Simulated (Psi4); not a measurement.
**CH4ClGeO (SMILES [CH3][Ge]([OH])[Cl]) at UDSD-PBEP86/6-31G(d) (density fitting for correlation, spherical functions)**

Aim: the vertical ionisation energy of CH4ClGeO at UDSD-PBEP86/6-31G* (density fitting for correlation, spherical functions), from 2 runs. 

The calculation is run with Psi4 1.11.

## (1) Starting point

CH4ClGeO has 8 atoms, charge 0, and is taken as a doublet. As SMILES, `[CH3][Ge]([OH])[Cl]`. The shape is that of a PBE0-D4/def2-TZVP optimisation. This is one conformer, not always the lowest.

Bond lengths: C1–Ge2 1.958 Å, Ge2–O3 1.780 Å, Ge2–Cl4 2.184 Å, C1–H5 1.090 Å, C1–H6 1.092 Å, C1–H7 1.089 Å, O3–H8 0.961 Å. Angles: C1–Ge2–O3 104.8°, C1–Ge2–Cl4 109.0°, O3–Ge2–Cl4 106.9°, Ge2–C1–H5 109.2°, Ge2–C1–H6 107.2°, Ge2–C1–H7 109.9°, Ge2–O3–H8 113.2°, H5–C1–H6 110.0°, H5–C1–H7 110.2°, H6–C1–H7 110.2°.

## (2) The energy at UDSD-PBEP86/6-31G(d) (density fitting for correlation, spherical functions)

Input file ch4clgeo_ase.py:

```python
import numpy as np
from ase.calculators.psi4 import Psi4
from ase import Atoms

mol = Atoms(['C', 'Ge', 'O', 'Cl', 'H', 'H', 'H', 'H'], positions=[
    [0.070000, 1.235100, -0.045900],
    [-0.661500, -0.553500, 0.272700],
    [0.714600, -1.504600, 0.880000],
    [-1.247100, -1.432100, -1.639400],
    [0.419500, 1.652400, 0.898100],
    [0.906900, 1.122600, -0.737600],
    [-0.694800, 1.876200, -0.480900],
    [0.584600, -2.453200, 0.797100],
])
calc = Psi4(atoms=mol, method='dsd-pbep86', basis='6-31G*', memory='2200MB', num_threads=1, charge=0, multiplicity=2, label='psi4-calc', reference='uks')
calc.psi4.set_options({'puream': True, 'e_convergence': 1e-09, 'd_convergence': 1e-08, 'scf_type': 'pk', 'dft_radial_points': 99, 'dft_spherical_points': 590, 'num_frozen_docc': 16, 'maxiter': 100})
mol.calc = calc

print(f'energy: {mol.get_potential_energy():.6f} eV')
```

Started as:

```bash
python ch4clgeo_ase.py
```

psi4-calc.dat:

```text
[...]
  Running in c1 symmetry.
[...]
  Nuclear repulsion =  363.285753670846702
[...]
  Multiplicity = 2
[...]
  Nalpha       = 34
  Nbeta        = 33
[...]
    Number of basis functions: 86
[...]
   @UKS iter   1: -2649.77162195597020   -3.19395e+00   2.83959e-02 ADIIS/DIIS
[...]
   @UKS iter  15: -2650.91717872517620   -4.54747e-12   6.15709e-09 DIIS
[...]
   @S^2 Observed:                7.555685066E-01
[...]
    Orbital Energies [Eh]
    ---------------------
    Alpha Occupied:
       1A   -403.012965     2A   -103.647788     3A    -51.393083
       4A    -45.628020     5A    -45.626777     6A    -45.625782
       7A    -20.077615     8A    -10.873089     9A    -10.161968
      10A     -7.728287    11A     -7.723575    12A     -7.723182
      13A     -6.919362    14A     -4.961504    15A     -4.958936
      16A     -4.955761    17A     -1.537301    18A     -1.533604
      19A     -1.530962    20A     -1.529287    21A     -1.528113
      22A     -1.219722    23A     -0.990909    24A     -0.889252
      25A     -0.671864    26A     -0.579507    27A     -0.539401
      28A     -0.530814    29A     -0.488437    30A     -0.469288
      31A     -0.448274    32A     -0.415407    33A     -0.406290
      34A     -0.303235
[...]
  @UKS Final Energy: -2650.91717872517620
   => Energetics <=
    Nuclear Repulsion Energy =            363.2857536708467023
    One-Electron Energy =               -4411.1207912891568412
    Two-Electron Energy =                1431.7573494856389971
    DFT Exchange-Correlation Energy =     -34.8394905925047524
    Empirical Dispersion Energy =           0.0000000000000000
    VV10 Nonlocal Energy =                  0.0000000000000000
    Total Energy =                      -2650.9171787251757451
  UHF NO Occupations:
  HONO-2 :   32  A 1.9993073
  HONO-1 :   33  A 1.9984351
[...]
 Multipole Moments:
 ------------------------------------------------------------------------------------
     Multipole            Electronic (a.u.)      Nuclear  (a.u.)        Total (a.u.)
 ------------------------------------------------------------------------------------
 L = 1.  Multiply by 2.5417464519 to convert [e a0] to [Debye]
 Dipole X            :         -4.8772354            4.8220521           -0.0551834
 Dipole Y            :         -3.6065964            4.0071201            0.4005237
 Dipole Z            :          2.2397067           -1.6786892            0.5610175
 Magnitude           :                                                    0.6915237
[...]
```

On the terminal:

```text
energy: -72144.700351 eV
```

Run time: 14 s. Hardware: 1 thread of AMD EPYC 9R45 (Zen 5), shared host; peak memory 1.2 GiB.

## (3) The singlet cation

Input file ch4clgeo.json:

```json
{
  "schema_name": "qcschema_input",
  "schema_version": 1,
  "molecule": {
    "schema_name": "qcschema_molecule",
    "schema_version": 2,
    "symbols": ["C", "Ge", "O", "Cl", "H", "H", "H", "H"],
    "geometry": [0.13228083, 2.33400074, -0.08673843, -1.25005383, -1.04596341, 0.51532831, 1.35039829, -2.84328193, 1.66295899, -2.35667745, -2.70627678, -3.09801701, 0.79274011, 3.12258345, 1.69716303, 1.71379262, 2.12140655, -1.39386199, -1.31298171, 3.54550416, -0.90876929, 1.10473389, -4.63587613, 1.50630069],
    "molecular_charge": 1,
    "molecular_multiplicity": 1,
    "fix_symmetry": "c1",
    "fix_com": true,
    "fix_orientation": true
  },
  "driver": "energy",
  "model": {
    "method": "dsd-pbep86",
    "basis": "6-31G*"
  },
  "keywords": {
    "reference": "rks",
    "puream": true,
    "e_convergence": 1e-09,
    "d_convergence": 1e-08,
    "scf_type": "pk",
    "dft_radial_points": 99,
    "dft_spherical_points": 590,
    "num_frozen_docc": 16
  }
}
```

Started as:

```bash
psi4 --qcschema ch4clgeo.json -n 1 --memory 2200MB
```

stdout:

```text
[...]
  Running in c1 symmetry.
[...]
  Nuclear repulsion =  363.285753823170523
[...]
  Multiplicity = 1
[...]
  Nalpha       = 33
  Nbeta        = 33
[...]
    Number of basis functions: 86
[...]
   @RKS iter   1: -2649.57925566598260   -3.00159e+00   2.78885e-02 DIIS/ADIIS
[...]
   @RKS iter  14: -2650.60397704701063   -1.09139e-11   4.90958e-09 DIIS
[...]
    Orbital Energies [Eh]
    ---------------------
    Doubly Occupied:
       1A   -403.296660     2A   -103.881597     3A    -51.675350
       4A    -45.911122     5A    -45.908807     6A    -45.907876
       7A    -20.320271     8A    -11.101354     9A    -10.393435
      10A     -7.959290    11A     -7.954495    12A     -7.953878
      13A     -7.199207    14A     -5.243340    15A     -5.237569
      16A     -5.235005    17A     -1.816707    18A     -1.814930
      19A     -1.812341    20A     -1.808169    21A     -1.806128
      22A     -1.445694    23A     -1.207959    24A     -1.100106
      25A     -0.893741    26A     -0.796090    27A     -0.748088
      28A     -0.740254    29A     -0.697284    30A     -0.683528
      31A     -0.652821    32A     -0.624873    33A     -0.618062
[...]
  @RKS Final Energy: -2650.60397704701063
   => Energetics <=
    Nuclear Repulsion Energy =            363.2857538231705234
    One-Electron Energy =               -4394.4178371412681372
    Two-Electron Energy =                1415.2615224387750459
    DFT Exchange-Correlation Energy =     -34.7334161676880058
    Empirical Dispersion Energy =           0.0000000000000000
    VV10 Nonlocal Energy =                  0.0000000000000000
    Total Energy =                      -2650.6039770470106305
[...]
 Multipole Moments:
 ------------------------------------------------------------------------------------
     Multipole            Electronic (a.u.)      Nuclear  (a.u.)        Total (a.u.)
 ------------------------------------------------------------------------------------
 L = 1.  Multiply by 2.5417464519 to convert [e a0] to [Debye]
 Dipole X            :         64.8646023          -66.1700830           -1.3054807
 Dipole Y            :         83.4879598          -84.0661674           -0.5782075
 Dipole Z            :         23.0735792          -22.4917095            0.5818697
 Magnitude           :                                                    1.5418094
[...]
```

The result, in JSON:

```text
{
 "driver": "energy",
 "model": {
  "method": "dsd-pbep86",
  "basis": "6-31G*"
 },
 "success": true,
 "return_result": -2650.9651390803606,
 "properties": {
  "calcinfo_nbasis": 86,
  "calcinfo_nmo": 86,
  "calcinfo_nalpha": 33,
  "calcinfo_nbeta": 33,
  "calcinfo_natom": 8,
  "nuclear_repulsion_energy": 363.2857538231705,
  "return_energy": -2650.9651390803606,
  "scf_one_electron_energy": -4394.417837141268,
  "scf_two_electron_energy": 1415.261522438775,
  "scf_xc_energy": -34.733416167688006,
  "scf_dipole_moment": [-1.3054807490328244, -0.578207503925384, 0.5818697276456533],
  "scf_total_energy": -2650.6039770470106,
  "scf_iterations": 14
 }
}
```

Run time: 9 s. Hardware: 1 thread of AMD EPYC 9R45 (Zen 5), shared host; peak memory 1.2 GiB.

## (4) Outcome

At UDSD-PBEP86/6-31G* (density fitting for correlation, spherical functions), 16 core orbitals frozen:

| quantity | value |
| --- | --- |
| doublet CH4ClGeO: total energy | -2651.26886 Eh |
| doublet CH4ClGeO: HOMO energy (SCF part's orbitals) (highest over α and β) | -8.25 eV |
| doublet CH4ClGeO: LUMO energy (SCF part's orbitals) (lowest over α and β) | -0.87 eV |
| doublet CH4ClGeO: ⟨S²⟩ | 0.756 |
| singlet cation: total energy | -2650.96514 Eh |
| singlet cation: HOMO energy (SCF part's orbitals) | -16.82 eV |
| singlet cation: LUMO energy (SCF part's orbitals) | -8.70 eV |
| singlet cation: HOMO–LUMO gap (SCF part's orbitals) | 8.12 eV |
| vertical ionisation energy (to the singlet cation) | 8.265 eV |

What this shows: Removing an electron at fixed nuclei costs 8.26 eV (191 kcal/mol).
